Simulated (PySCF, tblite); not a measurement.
# C₃₂H₃₂: electronic excitations, NMR shifts, part 2 of 2

tblite 0.8.0 and PySCF 2.14.0. Atoms count from 0. Earlier steps stand in the parts before.

### 4 NMR shifts: GIAO KT3/pcSseg-1

The job: settings as JSON, then the geometry in Å.

```
{"job": {"kind": "nmr", "xc": "KT3", "basis": "pcSseg-1", "pop": false}, "charge": 0, "multiplicity": 1}
C     -2.595664     2.832942     0.567240
C     -1.395400     3.373892     0.906414
C     -1.267902     4.314753     1.960399
C     -0.138723     4.943821     2.394735
C      1.194169     4.713347     1.975079
C      2.240612     5.458303     2.431436
C      3.619597     5.266989     2.149826
C      4.159911     4.172725     1.545469
C      5.546131     3.972203     1.344764
C      6.123054     2.831418     0.855975
C      5.403108     1.692870     0.436920
C      5.900817     0.473120     0.082855
C      4.995772    -0.561949    -0.234205
C      5.218753    -1.881491    -0.494481
C      4.089733    -2.710935    -0.678893
C      3.976436    -4.050754    -0.893864
C      2.664372    -4.580264    -0.966059
C      2.210367    -5.831496    -1.234599
C      0.799201    -6.064682    -1.268067
C     -0.064873    -5.325200    -0.522495
C     -1.452339    -5.144364    -0.736992
C     -2.147169    -4.215824    -0.024928
C     -3.398601    -3.662124    -0.388196
C     -3.978247    -2.637717     0.288007
C     -5.086783    -1.897329    -0.206690
C     -5.716058    -0.908499     0.458230
C     -6.776030    -0.117440    -0.127490
C     -6.770138     0.340003    -1.388175
C     -5.633634     0.292925    -2.294616
C     -4.405735     0.777209    -2.020630
C     -4.072537     1.508776    -0.841017
C     -2.838377     1.981237    -0.542409
H     -3.462912     3.096939     1.161523
H     -0.517256     3.111275     0.332497
H     -2.198698     4.584516     2.446663
H     -0.260033     5.696852     3.165395
H      1.369652     3.909711     1.275199
H      2.004441     6.291381     3.083794
H      4.290952     6.044563     2.494434
H      3.488824     3.384075     1.242212
H      6.197581     4.785021     1.642421
H      7.203197     2.779234     0.804476
H      4.325359     1.782639     0.422412
H      6.963894     0.278438     0.083824
H      3.954485    -0.254920    -0.227648
H      6.216132    -2.295279    -0.529071
H      3.147833    -2.174857    -0.607976
H      4.837449    -4.694795    -0.997316
H      1.897872    -3.829685    -0.814418
H      2.884815    -6.628582    -1.515758
H      0.423311    -6.815052    -1.951343
H      0.353799    -4.706653     0.262044
H     -1.918207    -5.654833    -1.569298
H     -1.661115    -3.765460     0.833057
H     -3.856441    -4.017477    -1.302856
H     -3.545512    -2.313422     1.226496
H     -5.416679    -2.135919    -1.209890
H     -5.467541    -0.715073     1.494358
H     -7.632838     0.080915     0.506116
H     -7.664505     0.803886    -1.789633
H     -5.833638    -0.110512    -3.280698
H     -3.623053     0.672680    -2.761407
H     -4.889440     1.745826    -0.172156
H     -2.000112     1.733813    -1.181077
```

Level: GIAO KT3/pcSseg-1 NMR shielding, non-relativistic, gas phase.

The log of the run:

```text
start: PBE on a coarse grid of 51848 points
cycle   1  E = -1236.0762780454  dE =  4.130e+00  |g| = 1.067e+00  |ddm| = 8.216e+00
cycle   2  E = -1235.9117091465  dE =  1.646e-01  |g| = 1.322e+00  |ddm| = 2.635e+00
cycle   3  E = -1236.3991216043  dE = -4.874e-01  |g| = 2.175e-01  |ddm| = 1.702e+00
cycle   4  E = -1236.4072852346  dE = -8.164e-03  |g| = 1.505e-01  |ddm| = 5.028e-01
cycle   5  E = -1236.4151904792  dE = -7.905e-03  |g| = 7.171e-02  |ddm| = 2.964e-01
cycle   6  E = -1236.4169341442  dE = -1.744e-03  |g| = 2.435e-02  |ddm| = 1.168e-01
cycle   7  E = -1236.4170750276  dE = -1.409e-04  |g| = 1.280e-02  |ddm| = 4.213e-02
cycle   8  E = -1236.4171259749  dE = -5.095e-05  |g| = 4.832e-03  |ddm| = 1.978e-02
final grid: 477082 points
cycle   9  E = -1258.8665503266  dE = -7.680e-02  |g| = 3.563e-02  |ddm| = 9.605e-01
cycle  10  E = -1258.8648118363  dE =  1.738e-03  |g| = 7.198e-02  |ddm| = 1.459e-01
cycle  11  E = -1258.8664387683  dE = -1.627e-03  |g| = 3.586e-02  |ddm| = 1.461e-01
cycle  12  E = -1258.8669433143  dE = -5.045e-04  |g| = 9.972e-03  |ddm| = 5.755e-02
cycle  13  E = -1258.8669784357  dE = -3.512e-05  |g| = 3.457e-03  |ddm| = 1.869e-02
cycle  14  E = -1258.8669801265  dE = -1.691e-06  |g| = 1.701e-03  |ddm| = 6.891e-03
cycle  15  E = -1258.8669818632  dE = -1.737e-06  |g| = 7.361e-04  |ddm| = 3.044e-03
cycle  16  E = -1258.8669833784  dE = -1.515e-06  |g| = 3.017e-04  |ddm| = 1.346e-03
cycle  17  E = -1258.8669815503  dE =  1.828e-06  |g| = 1.080e-04  |ddm| = 5.190e-04
cycle  18  E = -1258.8669823073  dE = -7.570e-07  |g| = 4.390e-05  |ddm| = 1.981e-04
converged SCF energy = -1258.8669823073

GIAO shielding tensors (ppm)
atom      isotropic    diamagn.    paramagn.     s11        s22        s33       span
  0 C       48.433     255.242    -206.809    -41.142     53.181    133.259    174.401
  1 C       58.661     263.303    -204.642    -23.888     49.861    150.009    173.897
  2 C       55.927     254.873    -198.945    -28.299     57.757    138.324    166.623
  3 C       58.425     247.558    -189.133    -23.480     59.319    139.436    162.916
  4 C       61.592     265.396    -203.804    -22.558     48.279    159.057    181.615
  5 C       56.627     250.005    -193.378    -29.846     59.550    140.177    170.023
  6 C       57.887     244.964    -187.077    -25.326     56.018    142.970    168.296
  7 C       61.999     266.431    -204.432    -23.422     51.172    158.246    181.667
  8 C       55.382     242.408    -187.026    -26.861     51.177    141.831    168.693
  9 C       60.270     246.068    -185.798    -21.717     56.849    145.679    167.396
 10 C       52.025     266.094    -214.068    -29.980     49.443    136.613    166.593
 11 C       60.332     247.703    -187.371    -12.657     45.794    147.858    160.515
 12 C       42.760     264.648    -221.889    -35.125     51.861    111.543    146.667
 13 C       61.604     249.937    -188.333    -11.363     45.730    150.443    161.806
 14 C       40.988     265.595    -224.607    -37.201     52.025    108.140    145.341
 15 C       62.789     249.562    -186.773     -8.664     45.410    151.623    160.287
 16 C       44.957     269.063    -224.106    -33.560     42.837    125.595    159.155
 17 C       61.032     251.254    -190.223    -17.733     52.196    148.632    166.365
 18 C       56.176     256.822    -200.646    -35.617     58.353    145.792    181.409
 19 C       56.553     265.994    -209.441    -21.852     56.447    135.066    156.918
 20 C       60.713     256.886    -196.173    -14.560     51.560    145.140    159.700
 21 C       50.299     264.190    -213.891    -30.558     52.238    129.216    159.775
 22 C       53.829     256.950    -203.120    -30.780     50.271    141.996    172.775
 23 C       48.801     262.057    -213.256    -41.439     50.766    137.078    178.517
 24 C       51.152     255.665    -204.513    -32.512     43.527    142.441    174.954
 25 C       62.100     259.198    -197.098    -40.235     80.468    146.068    186.303
 26 C       43.263     256.069    -212.806    -30.418     14.756    145.451    175.869
 27 C       39.605     257.660    -218.054    -34.860      9.751    143.926    178.786
 28 C       45.272     256.795    -211.523    -76.512     61.920    150.407    226.919
 29 C       60.001     262.824    -202.823    -38.790     66.727    152.065    190.855
 30 C       61.741     257.866    -196.125    -10.265     41.179    154.308    164.573
 31 C       53.305     262.896    -209.591    -29.700     51.903    137.712    167.412
 32 H       26.559      37.417     -10.858     20.612     28.868     30.197      9.584
 33 H       20.912      44.367     -23.456      8.984     23.529     30.222     21.238
 34 H       26.989      30.724      -3.735     23.515     27.897     29.556      6.041
 35 H       27.286      29.421      -2.135     23.837     28.801     29.221      5.384
 36 H       19.454      44.262     -24.809      5.241     23.146     29.974     24.733
 37 H       27.294      27.542      -0.248     24.109     28.740     29.033      4.924
 38 H       27.447      26.237       1.210     24.695     27.841     29.806      5.112
 39 H       18.734      44.660     -25.926      3.250     22.414     30.537     27.287
 40 H       27.448      23.970       3.479     24.608     28.207     29.530      4.922
 41 H       27.490      24.153       3.337     24.851     28.085     29.534      4.683
 42 H       19.370      45.987     -26.617      5.015     22.366     30.729     25.715
 43 H       27.566      31.014      -3.448     23.960     28.426     30.311      6.350
 44 H       20.297      48.700     -28.403      7.511     22.395     30.985     23.474
 45 H       27.544      31.268      -3.724     24.044     28.389     30.197      6.153
 46 H       20.238      49.371     -29.132      7.233     22.220     31.262     24.029
 47 H       27.568      31.759      -4.192     24.392     28.261     30.050      5.658
 48 H       19.697      47.324     -27.627      5.300     22.426     31.365     26.065
 49 H       27.273      28.311      -1.038     24.608     27.760     29.450      4.843
 50 H       26.835      29.974      -3.138     23.437     27.676     29.393      5.956
 51 H       20.874      42.166     -21.292      9.486     23.514     29.623     20.137
 52 H       27.008      35.065      -8.057     22.054     28.954     30.016      7.962
 53 H       21.808      44.450     -22.642     11.213     23.924     30.286     19.072
 54 H       26.571      35.687      -9.116     20.094     29.134     30.485     10.390
 55 H       22.731      43.681     -20.951     13.743     24.269     30.181     16.437
 56 H       25.472      35.565     -10.093     14.280     27.106     35.030     20.750
 57 H       25.273      39.102     -13.829     21.624     25.915     28.280      6.656
 58 H       23.788      23.553       0.235     20.000     24.573     26.792      6.792
 59 H       24.516      22.030       2.486     21.388     25.973     26.188      4.799
 60 H       25.115      33.659      -8.543     21.467     26.428     27.452      5.985
 61 H       22.767      41.072     -18.305     15.761     23.629     28.911     13.150
 62 H       25.475      38.784     -13.309     15.445     27.283     33.696     18.251
 63 H       21.852      45.297     -23.445     12.545     23.512     29.498     16.952
```

It took 71 s on 2 threads of Arm Neoverse V1, shared host; peak memory 1.2 GiB.

Shifts follow as δ = σ(reference) − σ, with reference shieldings (ppm) from runs at the same level and on the same kind of geometry: 1H TMS 31.76, 13C TMS 184.7. The references are single molecules in the gas phase.

```
atoms               environment  σ (ppm)  δ (ppm)
  C27                 alkene CH     39.6    145.1
  C14                 alkene CH     41.0    143.7
  C12                 alkene CH     42.8    141.9
  C26                 alkene CH     43.3    141.4
  C16                 alkene CH     45.0    139.7
  C28                 alkene CH     45.3    139.4
   C0                 alkene CH     48.4    136.3
  C23                 alkene CH     48.8    135.9
  C21                 alkene CH     50.3    134.4
  C24                 alkene CH     51.2    133.5
  C10                 alkene CH     52.0    132.7
  C31                 alkene CH     53.3    131.4
  C22                 alkene CH     53.8    130.9
   C8                 alkene CH     55.4    129.3
   C2                 alkene CH     55.9    128.8
  C18                 alkene CH     56.2    128.5
  C19                 alkene CH     56.6    128.1
   C5                 alkene CH     56.6    128.1
   C6                 alkene CH     57.9    126.8
   C3                 alkene CH     58.4    126.3
   C1                 alkene CH     58.7    126.0
  C29                 alkene CH     60.0    124.7
   C9                 alkene CH     60.3    124.4
  C11                 alkene CH     60.3    124.4
  C20                 alkene CH     60.7    124.0
  C17                 alkene CH     61.0    123.7
   C4                 alkene CH     61.6    123.1
  C13                 alkene CH     61.6    123.1
  C30                 alkene CH     61.7    122.9
   C7                 alkene CH     62.0    122.7
  C25                 alkene CH     62.1    122.6
  C15                 alkene CH     62.8    121.9
  H39  hydrogen on an alkene CH    18.73    13.02
  H42  hydrogen on an alkene CH    19.37    12.39
  H36  hydrogen on an alkene CH    19.45    12.30
  H48  hydrogen on an alkene CH    19.70    12.06
  H46  hydrogen on an alkene CH    20.24    11.52
  H44  hydrogen on an alkene CH    20.30    11.46
  H51  hydrogen on an alkene CH    20.87    10.88
  H33  hydrogen on an alkene CH    20.91    10.84
```

### 5 Results

This closing draws on all 2 parts.

```
                                                                  quantity                                                                                                          value
                                             lowest singlet (B3LYP/6-31G*)                                                                                    1.30 eV (951 nm), f = 0.046
                                  brightest single state of those computed                                                                                    state 5, 2.71 eV, f = 1.773
                                                            lowest triplet                                                                                                        0.83 eV
potential on the surface of density 0.002 e/bohr³, 1st and 99th percentile                                                                                             -0.66 V and 0.91 V
                                     13C shifts against TMS (KT3/pcSseg-1)  145.1, 143.7, 141.9, 141.4, 139.7, 139.4, 136.3, 135.9, 134.4, 133.5, 132.7, 131.4, 130.9, 129.3 ppm and more
                                      1H shifts against TMS (KT3/pcSseg-1)        13.02, 12.39, 12.30, 12.06, 11.52, 11.46, 10.88, 10.84, 9.95, 9.90, 9.03, 8.99, 7.97, 7.24 ppm and more
```

In words: The first singlet state (HOMO→LUMO 0.97) lies at 1.30 eV and is weak; of the 6 states computed, the strongest absorption comes from state 5 at 2.71 eV. The lowest triplet lies 0.47 eV below the lowest singlet (triplets in Tamm-Dancoff, singlets in full TDDFT). At KT3/pcSseg-1: Shielding is most anisotropic at C28 (span 227 ppm, paramagnetic term -212 ppm).
